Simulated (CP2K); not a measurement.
**PM6 run of C3H6ClSi− (SMILES C=C(C)[SiH-]Cl)**

What is the energy change on altering one bond length of C3H6ClSi− at PM6? 

Program for the calculation: CP2K 2026.2.

4 further runs of the same task are left out: 1 that didn't finish, 3 set aside as unsound or not needed.

**1. The structure to begin with**

C3H6ClSi−: 11 atoms, total charge -1, spin state singlet. As SMILES, `C=C(C)[SiH-]Cl`. Geometry: relaxed at GFN2-xTB. This is one conformer, not always the lowest.

Bond lengths: C1–C2 1.332 Å, C2–C3 1.498 Å, C2–Si4 1.884 Å, Si4–Cl5 2.269 Å, C1–H6 1.087 Å, C1–H7 1.081 Å, C3–H8 1.095 Å, C3–H9 1.092 Å, C3–H10 1.090 Å, Si4–H11 1.488 Å. Some angles: C1–C2–C3 119.9°, C1–C2–Si4 121.0°, C3–C2–Si4 118.2°, C2–Si4–Cl5 101.5°, C2–C1–H6 123.3°, C2–C1–H7 121.2°, C2–C3–H8 112.4°, C2–C3–H9 109.8°, C2–C3–H10 109.9°, C2–Si4–H11 101.1°.

**2. Energy and forces at PM6**

molecule.xyz reads:

```xyz
11

C      0.462540     0.027980     1.537900
C      0.184400     0.050360     0.235870
C     -1.132570     0.584790    -0.236650
Si     1.523720    -0.279490    -1.047570
Cl     0.282990    -0.889830    -2.847140
H     -0.239710     0.347690     2.303270
H      1.416160    -0.330310     1.900400
H     -1.825720     0.777530     0.588930
H     -0.977970     1.514580    -0.787710
H     -1.591990    -0.121440    -0.928820
H      1.898130    -1.681870    -0.718500
```

run.inp reads:

```
&GLOBAL
    PROJECT_NAME run
    RUN_TYPE ENERGY_FORCE
    PRINT_LEVEL MEDIUM
&END

&FORCE_EVAL
    METHOD Quickstep
    &DFT
        CHARGE -1
        &QS
            METHOD PM6
            EPS_DEFAULT 1.0E-10
            &SE
                &COULOMB
                    CUTOFF [angstrom] 50
                    RC_RANGE [angstrom] 0
                &END
                &EXCHANGE
                    CUTOFF [angstrom] 50
                    RC_RANGE [angstrom] 0
                &END
            &END
        &END
        &POISSON
            PERIODIC NONE
            POISSON_SOLVER ANALYTIC
        &END
        &SCF
            SCF_GUESS ATOMIC
            EPS_SCF 1.0E-07
            MAX_SCF 80
            ADDED_MOS 4
            &DIAGONALIZATION
                ALGORITHM STANDARD
            &END
            &MIXING
                METHOD DIRECT_P_MIXING
                ALPHA 0.4
            &END
        &END
        &PRINT
            &MOMENTS
                PERIODIC F
                REFERENCE COM
                MAX_MOMENT 1
            &END
            &MO ON
                ENERGIES T
                OCCUPATION_NUMBERS T
                NDIGITS 6
                &EACH
                    QS_SCF 0
                &END
                ADD_LAST NUMERIC
            &END
            &HIRSHFELD OFF
            &END
        &END
    &END
    &SUBSYS
        &CELL
            ABC 11.7 11.2 13.2
            PERIODIC NONE
        &END
        &TOPOLOGY
            COORD_FILE_NAME molecule.xyz
            COORD_FILE_FORMAT XYZ
            &CENTER_COORDINATES
            &END
        &END
    &END
    &PRINT
        &FORCES ON
        &END
    &END
&END
```

On the command line:

```console
OMP_NUM_THREADS=1 cp2k.psmp -i run.inp > run.out 2>&1
```

Log:

```text
CP2K| version string:                                       CP2K version 2026.2
[...]
 GLOBAL| Method name                                                        CP2K
[...]
 GLOBAL| Run type                                                   ENERGY_FORCE
[...]
                             - Atoms:                                         11
[...]
                             - Spherical basis functions:                     36
[...]
 Number of electrons:                                                         30
[...]
     1 P_Mix/Diag. 0.40E+00    0.0     0.86213801       -21.5248082992 -2.15E+01
[...]
    23 DIIS/Diag.  0.42E-07    0.0     0.00000006       -28.5880495168 -1.14E-13
  *** SCF run converged in    23 steps ***
  Core-core repulsion energy [eV]:                           1846.64767700152652
  Core Hamiltonian energy [eV]:                             -1248.74708905357170
  Two-electron integral energy [eV]:                        -2751.64195411937226
  Electronic energy [eV]:                                   -2624.56806611325783
  Total energy [eV]:                                         -777.92038911173108
  Atomic reference energy [eV]:                               776.16910350785690
  Heat of formation [kcal/mol]:                               -40.38560863520300
[...]
 SE_DIPOLE| Moment [Debye]          3.64720873      -0.01525752      -2.19618119
 SE_DIPOLE| Derivative [a.u.]       0.00000000       0.00000000       0.00000000
 ENERGY| Total FORCE_EVAL ( QS ) energy [hartree]            -28.588049516794413
 FORCES| Atomic forces [hartree/bohr]
 FORCES|   Atom     x               y               z               |f|
 FORCES|      1  1.96772479E-03 -1.73901541E-03  1.19246232E-02   1.22103544E-02
 FORCES|      2 -1.43691111E-02  8.06262771E-03  6.34152135E-03   1.76548070E-02
 FORCES|      3 -1.27830030E-03 -4.63836648E-04  2.46086027E-03   2.81158840E-03
 FORCES|      4  1.38331558E-02  6.76435897E-03 -1.54227870E-02   2.17939237E-02
 FORCES|      5 -3.09763101E-03 -1.42489262E-04 -5.79979826E-03   6.57672265E-03
 FORCES|      6  5.54817371E-03 -2.08295977E-03 -2.15495101E-03   6.30593108E-03
 FORCES|      7 -1.59723794E-03  4.64610407E-04  4.56480957E-03   4.85844813E-03
 FORCES|      8 -1.05944847E-03  2.12998870E-04 -1.33561650E-03   1.71804278E-03
 FORCES|      9 -8.82472521E-04  4.39899385E-03 -2.27944854E-03   5.03247358E-03
 FORCES|     10 -4.76537628E-03 -2.92108512E-03 -3.08845630E-03   6.38593076E-03
 FORCES|     11  5.70052326E-03 -1.25542036E-02  4.78924321E-03   1.45959187E-02
 FORCES| Sum     8.32667268E-17 -5.37764278E-16  2.25514052E-17
 FORCES| Total atomic force                                       5.44639635E-16
[...]
```

Run time: 0.51 s. Hardware: 1 thread of Arm Neoverse N1, shared host; peak memory 0.14 GiB.

**3. The distorted shape at the same level**

molecule.xyz reads:

```xyz
11

C      0.392295     0.059960     1.614459
C      0.114155     0.082340     0.312429
C     -1.202815     0.616770    -0.160091
Si     1.453475    -0.247510    -0.971011
Cl     0.212745    -0.857850    -2.770581
H     -0.239710     0.347690     2.303270
H      1.345915    -0.298330     1.976959
H     -1.895965     0.809510     0.665489
H     -1.048215     1.546560    -0.711151
H     -1.662235    -0.089460    -0.852261
H      1.827885    -1.649890    -0.641941
```

run.inp reads:

```
&GLOBAL
  PROJECT run
  RUN_TYPE ENERGY_FORCE
  PRINT_LEVEL MEDIUM
&END GLOBAL

&FORCE_EVAL
  METHOD QS
  &DFT
    CHARGE -1
    MULTIPLICITY 1
    &QS
      METHOD PM6
      EPS_DEFAULT 1.0E-10
      &SE
        &COULOMB
          CUTOFF [angstrom] 50
          RC_RANGE [angstrom] 0
        &END COULOMB
        &EXCHANGE
          CUTOFF [angstrom] 50
          RC_RANGE [angstrom] 0
        &END EXCHANGE
      &END SE
    &END QS
    ! cluster boundary conditions
    &POISSON
      PERIODIC NONE
      POISSON_SOLVER ANALYTIC
    &END POISSON
    &SCF
      SCF_GUESS ATOMIC
      EPS_SCF 1.0E-07
      MAX_SCF 80
      ADDED_MOS 4
      &DIAGONALIZATION
        ALGORITHM STANDARD
      &END DIAGONALIZATION
      &MIXING
        METHOD DIRECT_P_MIXING
        ALPHA 0.4
      &END MIXING
    &END SCF
    ! extra output
    &PRINT
      &MOMENTS
        PERIODIC F
        REFERENCE COM
        MAX_MOMENT 1
      &END MOMENTS
      &MO ON
        ENERGIES T
        OCCUPATION_NUMBERS T
        NDIGITS 6
        &EACH
          QS_SCF 0
        &END EACH
        ADD_LAST NUMERIC
      &END MO
      &HIRSHFELD OFF
      &END HIRSHFELD
    &END PRINT
  &END DFT
  &SUBSYS
    ! vacuum box
    &CELL
      ABC [angstrom] 11.7 11.2 13.1
      PERIODIC NONE
    &END CELL
    &TOPOLOGY
      COORD_FILE_NAME molecule.xyz
      COORD_FILE_FORMAT XYZ
      &CENTER_COORDINATES
      &END CENTER_COORDINATES
    &END TOPOLOGY
  &END SUBSYS
  &PRINT
    &FORCES ON
    &END FORCES
  &END PRINT
&END FORCE_EVAL
```

On the command line:

```console
OMP_NUM_THREADS=1 cp2k.psmp -i run.inp > run.out 2>&1
```

Log:

```text
CP2K| version string:                                       CP2K version 2026.2
[...]
 GLOBAL| Method name                                                        CP2K
[...]
 GLOBAL| Run type                                                   ENERGY_FORCE
[...]
                             - Atoms:                                         11
[...]
                             - Spherical basis functions:                     36
[...]
 Number of electrons:                                                         30
[...]
     1 P_Mix/Diag. 0.40E+00    0.0     0.86215227       -21.4625715341 -2.15E+01
[...]
    23 DIIS/Diag.  0.44E-07    0.0     0.00000006       -28.5831188015 -1.56E-13
  *** SCF run converged in    23 steps ***
  Core-core repulsion energy [eV]:                           1852.61272442899394
  Core Hamiltonian energy [eV]:                             -1250.03472960800673
  Two-electron integral energy [eV]:                        -2760.72842469037869
  Electronic energy [eV]:                                   -2630.39894195319584
  Total energy [eV]:                                         -777.78621752420202
  Atomic reference energy [eV]:                               776.16910350785690
  Heat of formation [kcal/mol]:                               -37.29153807816429
[...]
 SE_DIPOLE| Moment [Debye]          3.59872896       0.00905141      -2.08125586
 SE_DIPOLE| Derivative [a.u.]       0.00000000       0.00000000       0.00000000
 ENERGY| Total FORCE_EVAL ( QS ) energy [hartree]            -28.583118801464515
 FORCES| Atomic forces [hartree/bohr]
 FORCES|   Atom     x               y               z               |f|
 FORCES|      1  3.53919687E-02 -1.68292512E-02 -2.34474698E-02   4.56683587E-02
 FORCES|      2 -1.27611230E-02  6.78613079E-03 -1.80406755E-03   1.45654554E-02
 FORCES|      3 -1.36611752E-03 -4.19947661E-04  2.53198844E-03   2.90750728E-03
 FORCES|      4  1.40146929E-02  6.71199311E-03 -1.57916351E-02   2.21548687E-02
 FORCES|      5 -3.06534793E-03 -1.19153605E-04 -5.76301825E-03   6.52862427E-03
 FORCES|      6 -3.27524204E-02  1.55894900E-02  4.30056772E-02   5.62604791E-02
 FORCES|      7  1.62247878E-03 -8.93214234E-04  3.19289124E-03   3.69118186E-03
 FORCES|      8 -1.13922797E-03  2.48856949E-04 -1.36487346E-03   1.79517400E-03
 FORCES|      9 -8.69189482E-04  4.39630436E-03 -2.28048379E-03   5.02827890E-03
 FORCES|     10 -4.74478949E-03 -2.92633563E-03 -3.09607750E-03   6.37668906E-03
 FORCES|     11  5.66907538E-03 -1.25448729E-02  4.81706867E-03   1.45848004E-02
 FORCES| Sum    -1.38777878E-16 -4.16333634E-17 -3.08780779E-16
 FORCES| Total atomic force                                       3.41083869E-16
[...]
```

Run time: 0.53 s. Hardware: 1 thread of Arm Neoverse N1, shared host; peak memory 0.14 GiB.

**4. Outcome**

Level: PM6.

| quantity | value |
| --- | --- |
| first shape: total energy | -28.58805 Eh |
| first shape: HOMO energy | -2.75 eV |
| first shape: LUMO energy | 3.49 eV |
| first shape: HOMO–LUMO gap | 6.25 eV |
| first shape: heat of formation at this unrelaxed shape | -40.4 kcal/mol |
| first shape: largest force on an atom | 1.121 eV/Å |
| distorted shape: total energy | -28.58312 Eh |
| distorted shape: HOMO energy | -2.77 eV |
| distorted shape: LUMO energy | 3.48 eV |
| distorted shape: HOMO–LUMO gap | 6.25 eV |
| distorted shape: heat of formation at this unrelaxed shape | -37.3 kcal/mol |
| distorted shape: largest force on an atom | 2.893 eV/Å |
| energy change with the C1–H6 bond shortened from 1.087 to 0.978 Å | 0.134 eV |

**Reading.** With the C1–H6 bond shortened from 1.087 to 0.978 Å the energy rises by 0.13 eV (12.9 kJ/mol). The first shape isn't relaxed at this level, so the change isn't measured from a minimum. The largest force (first shape) is 1.12 eV/Å: the shape isn't a stationary point for this species at this level.
